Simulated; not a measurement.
# NaBTe6: a trial structure relaxed, part 3 of 4

Where does NaBTe6 go from the start given, ZrTiF6 type (Fm-3m, No. 225)?

DFT PBE, scalar-relativistic, plane waves, PAW. Earlier steps stand in the parts before.

## (4) Relaxing cell and atoms

The input, input.yaml:

```yaml
crystal:
  lattice:
    - [0.0, 5.3632528577, 5.3632528577]
    - [5.3632528577, 0.0, 5.3632528577]
    - [5.3632528577, 5.3632528577, 0.0]
  atoms:
    - { symbol: Na, position: [0.0, 0.0, 0.0] }
    - { symbol: B, position: [0.5, 0.5, 0.5] }
    - { symbol: Te, position: [0.2790934384, 0.2790934384, 0.7209065616] }
    - { symbol: Te, position: [0.7209065616, 0.7209065616, 0.2790934384] }
    - { symbol: Te, position: [0.7209065616, 0.2790934384, 0.2790934384] }
    - { symbol: Te, position: [0.2790934384, 0.7209065616, 0.7209065616] }
    - { symbol: Te, position: [0.2790934384, 0.7209065616, 0.2790934384] }
    - { symbol: Te, position: [0.7209065616, 0.2790934384, 0.7209065616] }
basis:
  ecutwfc: 420
kpoints:
  mp_grid: { grid: [6, 6, 6] }
hamiltonian:
  xc: pbe
scf:
  occupations: { method: gaussian, width: 0.1 }
output:
  forces: true
  stress: true
  eigenvalues: true
  write_density: true
  write_potential: true
  elf: true
  volumetric_format: npy
relax:
  adjacent_minimum: "off"
  f_tol: 0.01
  max_steps: 80
  cell: { stress_tol: 0.05 }
```

Started as:

```bash
dft run input.yaml --threads 1 --pin off --max-ram 2560MiB --backend cpu --events-out ev --progress --plain --runs-dir out
```

Output:

```text
Warning: RAYON_NUM_THREADS=1 ignored (pool sized by the plan → 1); use --threads N
[... 10 set-up lines as earlier in the session ...]
Crystal: 8 atoms, lattice volume = 308.542 Å³
Basis set: ecut = 420 eV, 5985 PW (Γ), exchange–correlation on 108×108×108 points (8 copies of the dense FFT grid, shifted against one another)
Bands: 65, of which v1, the nominal top of the filled ones, is band 54 counted from 1 (53 counted from 0)
[... 1 set-up line as earlier in the session ...]
Space group: Fm-3m (ITA 225), of the structure as read, at distance tolerance 6.8e-5 Å
k-points: 16 of 216
[... 10 set-up lines as earlier in the session ...]
SCF iter   1: F=—  HF=-43516.895950 eV  |F-HF|=—  |Δ(HF+E_count)|=         —  Δρ=3.21e-3  dr2=6.09e-2  ethr=1.77e-3  ⟨swp⟩=8.1  Hψ=4211  notcnv=0  defer=10
preconditioner: auto → LDOS  [metal: Δε(μ)=0.076 eV  Ē_g=7.940 eV  σ=0.100 eV  W_gap=0.41  n_scr=58 (ndim 8)  ℏωp=13.4 eV  f_vac=0.182  D(μ)=9.28/eV (n_scr^D=58)  β→1.0]
SCF iter   2: F=—  HF=-43516.880434 eV  |F-HF|=—  |Δ(HF+E_count)|=   1.55e-2  Δρ=1.60e-3  dr2=5.42e-3  ethr=5.64e-5  ⟨swp⟩=2.0  Hψ=1544  notcnv=0  defer=43
SCF iter   3: F=—  HF=-43516.880462 eV  |F-HF|=—  |Δ(HF+E_count)|=   2.83e-5  Δρ=2.98e-4  dr2=4.69e-4  ethr=5.02e-6  ⟨swp⟩=2.0  Hψ=1342  notcnv=0  defer=43
SCF iter   4: F=—  HF=-43516.880547 eV  |F-HF|=—  |Δ(HF+E_count)|=   8.55e-5  Δρ=1.78e-4  dr2=1.45e-4  ethr=4.35e-7  ⟨swp⟩=2.0  Hψ=1839  notcnv=0  defer=43
SCF iter   5: F=—  HF=-43516.880507 eV  |F-HF|=—  |Δ(HF+E_count)|=   4.02e-5  Δρ=3.37e-5  dr2=4.72e-6  ethr=1.34e-7  ⟨swp⟩=2.0  Hψ=1839  notcnv=0  defer=43
SCF iter   6: F=—  HF=-43516.880475 eV  |F-HF|=—  |Δ(HF+E_count)|=   3.23e-5  Δρ=1.01e-5  dr2=4.67e-7  ethr=4.37e-9  ⟨swp⟩=2.0  Hψ=1837  notcnv=0  defer=43
SCF iter   7: F=-43516.880475 eV  HF=-43516.880475 eV  |F-HF|=2.71e-8  |Δ(HF+E_count)|=   1.07e-7  Δρ=3.90e-6  dr2=5.72e-8  ethr=9.26e-11  ⟨swp⟩=16.8  Hψ=8294  notcnv=0
SCF 1 converged in 7 iterations: F = -43516.880475 eV  dr2 = 5.72e-8
relax step   1: F+E_penalty+E_count = -43516.88047491 eV  Δ(F+E_penalty+E_count) = +0.000e0 eV  max|allowed force component| = 1.822e-1 eV/Å  Δτ_max = 0.0000 Å  P = +0.169 GPa  Ω = 308.542 Å³  (7 SCF iters, dr2 threshold 1.00e-7 eV, accepted)
Crystal: 8 atoms, lattice volume = 315.343 Å³
Basis set: ecut = 420 eV, 6183 PW (Γ), exchange–correlation on 108×108×108 points (8 copies of the dense FFT grid, shifted against one another)
[... 2 set-up lines as earlier in the session ...]
iter 1 solved again at ethr=3.39e-5 eV; its pass at ethr=3.10e-3 eV (dr2=3.66e-2 eV) is discarded
SCF iter   1: F=—  HF=-43516.921571 eV  |F-HF|=—  |Δ(HF+E_count)|=         —  Δρ=2.13e-3  dr2=3.65e-2  ethr=3.39e-5  ⟨swp⟩=1.9  Hψ=4659  notcnv=0
preconditioner: auto → LDOS  [metal: Δε(μ)=0.068 eV  Ē_g=7.970 eV  σ=0.100 eV  W_gap=0.36  n_scr=58 (ndim 8)  ℏωp=13.2 eV  f_vac=0.189  D(μ)=8.81/eV (n_scr^D=58)  β→1.0]
SCF iter   2: F=—  HF=-43516.913444 eV  |F-HF|=—  |Δ(HF+E_count)|=   8.13e-3  Δρ=9.85e-4  dr2=2.21e-3  ethr=3.38e-5  ⟨swp⟩=2.2  Hψ=1409  notcnv=0
SCF iter   3: F=—  HF=-43516.913820 eV  |F-HF|=—  |Δ(HF+E_count)|=   3.76e-4  Δρ=3.13e-4  dr2=8.35e-4  ethr=2.05e-6  ⟨swp⟩=2.1  Hψ=1891  notcnv=0
SCF iter   4: F=—  HF=-43516.913721 eV  |F-HF|=—  |Δ(HF+E_count)|=   9.86e-5  Δρ=1.68e-4  dr2=1.16e-4  ethr=7.74e-7  ⟨swp⟩=2.0  Hψ=1887  notcnv=0
SCF iter   5: F=—  HF=-43516.913644 eV  |F-HF|=—  |Δ(HF+E_count)|=   7.76e-5  Δρ=3.57e-5  dr2=7.74e-6  ethr=1.08e-7  ⟨swp⟩=2.6  Hψ=1804  notcnv=0
SCF iter   6: F=-43516.913643 eV  HF=-43516.913643 eV  |F-HF|=1.54e-7  |Δ(HF+E_count)|=   5.15e-7  Δρ=8.25e-6  dr2=2.96e-7  ethr=7.41e-10  ⟨swp⟩=10.8  Hψ=7810  notcnv=0
SCF 2 converged in 6 iterations: F = -43516.913643 eV  dr2 = 2.96e-7
relax step   2: F+E_penalty+E_count = -43516.91364316 eV  Δ(F+E_penalty+E_count) = -3.317e-2 eV  max|allowed force component| = 2.868e-2 eV/Å  Δτ_max = 0.0416 Å  P = +0.501 GPa  Ω = 315.343 Å³  energy of the carried Pulay correction = -9.846e-4 eV  (6 SCF iters, dr2 threshold 8.00e-7 eV, accepted)
Crystal: 8 atoms, lattice volume = 332.445 Å³
Basis set: ecut = 420 eV, 6423 PW (Γ), exchange–correlation on 108×108×108 points (8 copies of the dense FFT grid, shifted against one another)
iter 1 solved again at ethr=2.78e-5 eV; its pass at ethr=3.10e-3 eV (dr2=3.00e-2 eV) is discarded
SCF iter   1: F=—  HF=-43516.938674 eV  |F-HF|=—  |Δ(HF+E_count)|=         —  Δρ=1.89e-3  dr2=3.06e-2  ethr=2.78e-5  ⟨swp⟩=2.0  Hψ=4970  notcnv=0
preconditioner: auto → LDOS  [metal: Δε(μ)=0.032 eV  Ē_g=7.899 eV  σ=0.100 eV  W_gap=0.18  n_scr=58 (ndim 8)  ℏωp=12.9 eV  f_vac=0.207  D(μ)=9.01/eV (n_scr^D=58)  β→1.0]
SCF iter   2: F=—  HF=-43516.928095 eV  |F-HF|=—  |Δ(HF+E_count)|=   1.06e-2  Δρ=1.03e-3  dr2=2.78e-3  ethr=2.78e-5  ⟨swp⟩=2.0  Hψ=1797  notcnv=0
SCF iter   3: F=—  HF=-43516.928422 eV  |F-HF|=—  |Δ(HF+E_count)|=   3.27e-4  Δρ=3.05e-4  dr2=5.88e-4  ethr=2.58e-6  ⟨swp⟩=2.0  Hψ=1904  notcnv=0
SCF iter   4: F=—  HF=-43516.928326 eV  |F-HF|=—  |Δ(HF+E_count)|=   9.63e-5  Δρ=1.61e-4  dr2=1.36e-4  ethr=5.45e-7  ⟨swp⟩=2.0  Hψ=1904  notcnv=0
SCF iter   5: F=—  HF=-43516.928284 eV  |F-HF|=—  |Δ(HF+E_count)|=   4.15e-5  Δρ=2.71e-5  dr2=4.22e-6  ethr=1.26e-7  ⟨swp⟩=2.0  Hψ=1869  notcnv=0
SCF iter   6: F=-43516.928284 eV  HF=-43516.928284 eV  |F-HF|=3.50e-8  |Δ(HF+E_count)|=   4.16e-7  Δρ=8.94e-6  dr2=2.58e-7  ethr=5.81e-10  ⟨swp⟩=13.7  Hψ=9348  notcnv=0
SCF 3 converged in 6 iterations: F = -43516.928284 eV  dr2 = 2.58e-7
  Residual-converged pass: ⟨swp⟩=1.0  Hψ=1104  notcnv=0  max |occ|·‖R‖ = 7.0e-9 eV (tolerance 1.0e-8 eV)  dr2=2.58e-7  dr2_onsite=4.46e-8  max |Δocc| = 2.2e-11
relax step   3: F+E_penalty+E_count = -43516.92828445 eV  Δ(F+E_penalty+E_count) = -1.464e-2 eV  max|allowed force component| = 4.974e-2 eV/Å  Δτ_max = 0.0389 Å  P = +0.010 GPa  Ω = 332.445 Å³  energy of the carried Pulay correction = -3.368e-3 eV  (6 SCF iters, dr2 threshold 6.27e-7 eV, accepted)
[... 10 lines left out ...]
relax step   4: F+E_penalty+E_count = -43516.93026323 eV  Δ(F+E_penalty+E_count) = -1.979e-3 eV  max|allowed force component| = 1.644e-2 eV/Å  Δτ_max = 0.0124 Å  P = -0.040 GPa  Ω = 329.364 Å³  energy of the carried Pulay correction = -2.948e-3 eV  (5 SCF iters, dr2 threshold 1.55e-7 eV, accepted)
[... 9 lines left out ...]
relax step   5: F+E_penalty+E_count = -43516.93038175 eV  Δ(F+E_penalty+E_count) = -1.185e-4 eV  max|allowed force component| = 3.299e-4 eV/Å  Δτ_max = 0.0010 Å  P = +0.002 GPa  Ω = 329.087 Å³  energy of the carried Pulay correction = -2.910e-3 eV  (5 SCF iters, dr2 threshold 1.69e-8 eV, accepted)
[... 1 set-up line as earlier in the session ...]
iter 1 solved again at ethr=5.38e-7 eV; its pass at ethr=3.10e-3 eV (dr2=5.81e-4 eV) is discarded
SCF iter   1: F=—  HF=-43516.914992 eV  |F-HF|=—  |Δ(HF+E_count)|=         —  Δρ=3.42e-4  dr2=1.40e-5  ethr=5.38e-7  ⟨swp⟩=3.0  Hψ=6572  notcnv=0
preconditioner: auto → LDOS  [metal: Δε(μ)=0.069 eV  Ē_g=7.882 eV  σ=0.100 eV  W_gap=0.36  n_scr=58 (ndim 8)  ℏωp=12.9 eV  f_vac=0.203  D(μ)=9.55/eV (n_scr^D=58)  β→1.0]
SCF iter   2: F=—  HF=-43516.933436 eV  |F-HF|=—  |Δ(HF+E_count)|=   1.84e-2  Δρ=2.53e-5  dr2=4.22e-6  ethr=1.30e-8  ⟨swp⟩=3.8  Hψ=2311  notcnv=0
SCF iter   3: F=—  HF=-43516.933402 eV  |F-HF|=—  |Δ(HF+E_count)|=   3.34e-5  Δρ=1.32e-5  dr2=5.72e-7  ethr=3.90e-9  ⟨swp⟩=3.1  Hψ=2138  notcnv=0
SCF iter   4: F=—  HF=-43516.933434 eV  |F-HF|=—  |Δ(HF+E_count)|=   3.22e-5  Δρ=3.94e-6  dr2=3.76e-8  ethr=5.30e-10  ⟨swp⟩=3.9  Hψ=2218  notcnv=0
SCF iter   5: F=—  HF=-43516.933434 eV  |F-HF|=—  |Δ(HF+E_count)|=   5.32e-8  Δρ=7.32e-7  dr2=1.83e-9  ethr=3.48e-11  ⟨swp⟩=2.0  Hψ=1907  notcnv=0
SCF iter   6: F=—  HF=-43516.933434 eV  |F-HF|=—  |Δ(HF+E_count)|=   3.94e-8  Δρ=3.07e-7  dr2=3.37e-10  ethr=1.69e-12  ⟨swp⟩=2.0  Hψ=1910  notcnv=0
SCF iter   7: F=-43516.933434 eV  HF=-43516.933434 eV  |F-HF|=1.16e-10  |Δ(HF+E_count)|=  1.24e-10  Δρ=8.07e-8  dr2=2.45e-11  ethr=1.00e-12  ⟨swp⟩=9.9  Hψ=5647  notcnv=0
SCF 6 converged in 7 iterations: F = -43516.933434 eV  dr2 = 2.45e-11
relax step   6: F+E_penalty+E_count = -43516.93343435 eV  Δ(F+E_penalty+E_count) = -3.053e-3 eV  max|allowed force component| = 2.190e-4 eV/Å  Δτ_max = 0.0000 Å  P = +0.003 GPa  Ω = 329.087 Å³  stress off target by 3.48e-3 GPa  SCF on the basis re-selected at this cell (its energy is not comparable with the rows above)  (7 SCF iters)
basis re-selected at this cell: Δ(F+E_penalty+E_count) = -3.053e-3 eV, ΔP = +0.001 GPa vs the last step (what re-selecting the basis moved, of the pressure what is left beyond the Pulay correction that the steps carried, after the strain that the cell walked since its last selection, with what the two solves' SCF thresholds leave and, on support functions, any second-order correction that the steps lacked; it is no measure of the basis error at this ecutwfc). This SCF's stress stands 3.48e-3 GPa from its target on what of the cell is left free (relax.cell.stress_tol is 5.00e-2 GPa) and its largest allowed force component is 2.19e-4 eV/Å (relax.f_tol is 1.00e-2 eV/Å): within both
SCF converged after 7 iterations
Free energy (F): -43516.933434 eV
Harris-Foulkes:  -43516.933434 eV  (|F-HF|=1.16e-10)
Internal energy: -43516.885738 eV  (E = F + TS)
E sigma→0 (E₀):  -43516.909586 eV
Entropy (-TS):   -0.047696 eV (-5.962 meV/atom)
Fermi energy:    3.968729 eV
--- Per-component energies (eV) ---
  E_band       = -2210.671119
  E_kinetic    = 1244.823833
  E_local      = -12671.622816  (includes V_loc(G=0)·N_el)
  E_nonlocal   = -1735.675657
  E_hartree    = 6988.182890
  E_xc         = -809.973063
  E_vxc        = -703.480493  (∫ρ·V_xc dr)
  E_paw        = -28314.785155  (= ΣΔE_a)
  E_vpaw       = -2321.080614  (= ΣTr[D̂ρ^β])
  E_aug_tail   = -0.001105  (compensation charges beyond the density's cutoff)
  E_ewald      = -8217.834666
  E_smearing   = -0.047696  (= −TS)
  E_closure    = -0.000000  (closes the sum)
  Σ components = -43516.933434   (vs F -43516.933434, Δ=0.00e0)
--- Forces (eV/Å), atoms counted from 1 ---
  atom   1  Na     0.00000000    -0.00000000     0.00000000
  atom   2  B      0.00000000    -0.00000000    -0.00000000
  atom   3  Te    -0.00000000     0.00000000    -0.00021902
  atom   4  Te     0.00000000    -0.00000000     0.00021902
  atom   5  Te    -0.00021902     0.00000000     0.00000000
  atom   6  Te     0.00021902    -0.00000000    -0.00000000
  atom   7  Te    -0.00000000    -0.00021902    -0.00000000
  atom   8  Te     0.00000000     0.00021902     0.00000000
  max |Σ_I F_I| component: 2.09e-18 eV/Å
--- Stress (GPa, compression-positive) ---
        0.003481      -0.000000       0.000000
        0.000000       0.003481      -0.000000
        0.000000      -0.000000       0.003481
  P = ⅓ Tr σ = 0.0035 GPa (0.035 kbar)
--- Band table (eV; the first three rows and the last of 16) ---
  k-point 0: bands = ["-48.2320", "-32.7095", "-32.6973", "-32.6973", "-32.6973", "-32.6876", "-32.6876", "-32.6833", "-32.6833", "-32.6833", "-32.6686", "-32.6686", "-32.6686", "-32.6663", "-32.6663", "-32.6663", "-32.6520", "-32.6520", "-32.6520", "-32.6172", "-32.6130", "-32.6130", "-32.6116", "-32.6116", "-32.6116", "-32.6090", "-32.6090", "-32.6060", "-32.6060", "-32.6060", "-32.5975", "-20.1567", "-20.1567", "-20.1567", "-9.1084", "-6.8519", "-6.8519", "-6.8519", "-5.6792", "-5.6792", "-2.9178", "-0.2836", "-0.2836", "-0.2836", "0.8980", "0.8980", "0.8980", "3.6080", "3.6080", "3.6080", "3.8715", "3.8715", "3.8715", "4.2995", "4.2995", "4.4723", "5.3895", "5.3895", "5.3895", "7.8768", "8.2105", "8.2105", "8.2105", "8.3399", "9.1732"]
  k-point 1: bands = ["-48.2320", "-32.7095", "-32.6973", "-32.6973", "-32.6973", "-32.6877", "-32.6877", "-32.6833", "-32.6833", "-32.6833", "-32.6687", "-32.6685", "-32.6685", "-32.6664", "-32.6664", "-32.6663", "-32.6521", "-32.6521", "-32.6520", "-32.6172", "-32.6130", "-32.6130", "-32.6116", "-32.6116", "-32.6116", "-32.6090", "-32.6090", "-32.6060", "-32.6060", "-32.6059", "-32.5976", "-20.1567", "-20.1567", "-20.1567", "-9.0953", "-6.8966", "-6.8439", "-6.8439", "-5.7011", "-5.7011", "-2.8157", "-0.3723", "-0.1873", "-0.1873", "0.9493", "0.9680", "0.9680", "3.4396", "3.4396", "3.5525", "3.6564", "3.7818", "3.7818", "4.2124", "4.2124", "4.7654", "5.2368", "5.2368", "5.2921", "7.8058", "8.0434", "8.5008", "8.5008", "8.5777", "9.4377"]
  k-point 2: bands = ["-48.2320", "-32.7094", "-32.6974", "-32.6972", "-32.6972", "-32.6877", "-32.6877", "-32.6831", "-32.6831", "-32.6831", "-32.6688", "-32.6685", "-32.6685", "-32.6664", "-32.6664", "-32.6661", "-32.6522", "-32.6522", "-32.6522", "-32.6171", "-32.6129", "-32.6129", "-32.6116", "-32.6115", "-32.6115", "-32.6090", "-32.6090", "-32.6061", "-32.6061", "-32.6059", "-32.5976", "-20.1567", "-20.1567", "-20.1567", "-9.0682", "-6.9841", "-6.8272", "-6.8272", "-5.7452", "-5.7452", "-2.5952", "-0.5627", "0.0281", "0.0281", "1.0679", "1.1303", "1.1303", "3.0467", "3.0467", "3.0776", "3.5845", "3.5845", "3.7704", "4.0605", "4.0605", "5.0507", "5.0507", "5.0847", "5.3211", "7.0772", "8.5089", "8.9358", "9.0361", "9.0361", "9.8086"]
  k-point 15: bands = ["-48.2320", "-32.7093", "-32.6972", "-32.6972", "-32.6972", "-32.6878", "-32.6877", "-32.6832", "-32.6829", "-32.6827", "-32.6687", "-32.6686", "-32.6686", "-32.6664", "-32.6663", "-32.6662", "-32.6526", "-32.6525", "-32.6521", "-32.6171", "-32.6129", "-32.6127", "-32.6116", "-32.6116", "-32.6116", "-32.6091", "-32.6090", "-32.6061", "-32.6061", "-32.6061", "-32.5978", "-20.1567", "-20.1567", "-20.1567", "-9.0385", "-6.9045", "-6.8966", "-6.8891", "-5.9004", "-5.7063", "-2.3244", "-0.1585", "-0.0780", "0.0037", "0.9788", "1.3173", "1.5417", "2.7470", "3.0294", "3.0426", "3.0509", "3.2503", "3.6206", "3.7356", "4.1311", "4.1592", "4.4935", "5.0800", "6.2936", "8.1565", "8.2221", "8.2383", "9.5013", "9.8876", "10.0217"]
--- Relaxed structure (5 steps of the walk, 5 accepted, 1 SCFs on fresh bases) ---
  F+E_penalty+E_count = -43516.93343435 eV   max|allowed force component| = 2.190e-4 eV/Å   (the final SCF, on the basis selected at the relaxed cell)
  cell:  # Å, volume = 329.0873 Å³
    - [4.967987732073199e-34, 5.479745073350293, 5.479745073350293]
    - [5.479745073350293, -8.662132455922502e-34, 5.479745073350293]
    - [5.479745073350293, 5.479745073350293, -1.2738430082238982e-35]
  atoms:
    - { symbol: Na, position: [-8.288307534873295e-19, -3.108115325577495e-19, 5.028576827560322e-19] }
    - { symbol: B, position: [0.5, 0.5, 0.5] }
    - { symbol: Te, position: [0.28552566329181017, 0.28552566329181017, 0.7144743367081898] }
    - { symbol: Te, position: [0.71447433670819, 0.71447433670819, 0.28552566329180995] }
    - { symbol: Te, position: [0.7144743367081899, 0.28552566329181006, 0.28552566329181006] }
    - { symbol: Te, position: [0.28552566329180995, 0.71447433670819, 0.71447433670819] }
    - { symbol: Te, position: [0.2855256632918101, 0.7144743367081898, 0.28552566329181017] }
    - { symbol: Te, position: [0.71447433670819, 0.28552566329180995, 0.71447433670819] }
```

Run time: 2 min. Hardware: 1 thread of Arm Neoverse V2, shared host; peak memory 0.69 GiB.

Relaxation path:

| step | E - E(step 1) (eV/cell) | largest force component (eV/Å) | pressure (GPa) | volume (Å³) |
| --- | --- | --- | --- | --- |
| 1 | 0.0000 | 0.1822 | 0.17 | 308.54 |
| 2 | -0.0332 | 0.0287 | 0.50 | 315.34 |
| 3 | -0.0478 | 0.0497 | 0.01 | 332.45 |
| 4 | -0.0498 | 0.0164 | -0.04 | 329.36 |
| 5 | -0.0499 | 0.0003 | 0.00 | 329.09 |
| 6 | -0.0530 | 0.0002 | 0.00 | 329.09 |

Step 1 is the start. Step 6 repeats the geometry before it on a plane-wave basis chosen anew for that cell, so its energy need not be comparable with the rows above.

Lengths and angles in the start's conventional setting:

|  | before | after | change |
| --- | --- | --- | --- |
| a (Å) | 10.727 | 10.959 | +2.2 % |
| b (Å) | 10.727 | 10.959 | +2.2 % |
| c (Å) | 10.727 | 10.959 | +2.2 % |
| volume (Å³/atom) | 38.57 | 41.14 | +6.7 % |
| shortest distance (Å) | 2.370 | 2.351 | -0.8 % |
| space group (0.01 Å) | Fm-3m | Fm-3m | same |

The run keeps the 48 symmetry operations of the start, so it could not have lowered the symmetry.

The maps below are laid out on this run's own conventional cell (a, b, c = 10.959, 10.959, 10.959 Å).

Density in a lattice plane of the grid's cell (edges 10.96 and 10.96 Å, at 0.000 of the third edge), which holds Na and B and Te.

Values in e/Å³, 12 rows by 12 columns:
```
 0.21  0.04  0.11  0.61  0.51  0.25  0.53  0.25  0.51  0.61  0.11  0.04
 0.26  0.11  0.03  0.05  0.09  0.51  5.98  0.51  0.09  0.05  0.03  0.11
 9.70  0.61  0.05  0.01  0.05  0.61  9.70  0.61  0.05  0.01  0.05  0.61
 5.98  0.51  0.09  0.05  0.03  0.11  0.26  0.11  0.03  0.05  0.09  0.51
 0.53  0.25  0.51  0.61  0.11  0.04  0.21  0.04  0.11  0.61  0.51  0.25
 0.24  0.53  5.98  9.70  0.26  0.21 20.72  0.21  0.26  9.70  5.98  0.53
 0.53  0.25  0.51  0.61  0.11  0.04  0.21  0.04  0.11  0.61  0.51  0.25
 5.98  0.51  0.09  0.05  0.03  0.11  0.26  0.11  0.03  0.05  0.09  0.51
 9.70  0.61  0.05  0.01  0.05  0.61  9.70  0.61  0.05  0.01  0.05  0.61
 0.26  0.11  0.03  0.05  0.09  0.51  5.98  0.51  0.09  0.05  0.03  0.11
 0.21  0.04  0.11  0.61  0.51  0.25  0.53  0.25  0.51  0.61  0.11  0.04
20.72  0.21  0.26  9.70  5.98  0.53  0.24  0.53  5.98  9.70  0.26  0.21
```
Columns run along the first of these edges and rows up along the second, over one cell in 12 and 12 even steps from the bottom left corner. Atoms in the plane (fractional): Na at (0.00, 0.00), Na at (0.50, 0.50), B at (0.00, 0.50), B at (0.50, 1.00), Te at (0.00, 0.29), Te at (0.50, 0.79), Te at (0.00, 0.71), Te at (0.50, 0.21), Te at (0.29, 1.00), Te at (0.79, 0.50), Te at (0.21, 0.50), Te at (0.71, 1.00).

ELF in the same plane.

Ten even steps from ' ' (0.00) to '@' (0.75):
```
%%**  ::%%##==::++**####**####**++::==##%%::  **
      ..++@@%%%%##====##@@##====##%%%%@@++..    
####++....==####==++**++==++**++==####==....++##
####@@##..  ..::==@@**..  ..**@@==::..  ..##@@##
  --##@@++      ++@@##--  --##@@++      ++@@##--
  ..**@@==::..  ..##@@######@@##..  ..::==@@**..
==++**++==####==....++######++....==####==++**++
@@##====##%%%%@@++..          ..++@@%%%%##====##
**####**++::==##%%::  **%%**  ::%%##==::++**####
  ==@@**..    **%%::::##..##::::%%**    ..**@@==
**####**++::==##%%::  **%%**  ::%%##==::++**####
@@##====##%%%%@@++..          ..++@@%%%%##====##
==++**++==####==....++######++....==####==++**++
  ..**@@==::..  ..##@@######@@##..  ..::==@@**..
  --##@@++      ++@@##--  --##@@++      ++@@##--
####@@##..  ..::==@@**..  ..**@@==::..  ..##@@##
####++....==####==++**++==++**++==####==....++##
      ..++@@%%%%##====##@@##====##%%%%@@++..    
%%**  ::%%##==::++**####**####**++::==##%%::  **
..##::::%%**    ..**@@==  ==@@**..    **%%::::##
```
Columns run along the first of these edges and rows up along the second, over one cell in 24 and 20 even steps from the bottom left corner. Atoms in the plane (fractional): Na at (0.00, 0.00), Na at (0.50, 0.50), B at (0.00, 0.50), B at (0.50, 1.00), Te at (0.00, 0.29), Te at (0.50, 0.79), Te at (0.00, 0.71), Te at (0.50, 0.21), Te at (0.29, 1.00), Te at (0.79, 0.50), Te at (0.21, 0.50), Te at (0.71, 1.00).

Both are smooth fields of the valence electrons: close to the nuclei they are not physical.

The highest ELF values outside the cores: 0.75 on the B–Te line, 1.0 Å from B; 0.73 beside Te, off the lines to its neighbours, 1.4 Å from Te; 0.67 on the Te–Na line, 1.4 Å from Te.

(Part 3 of 4 ends here.)
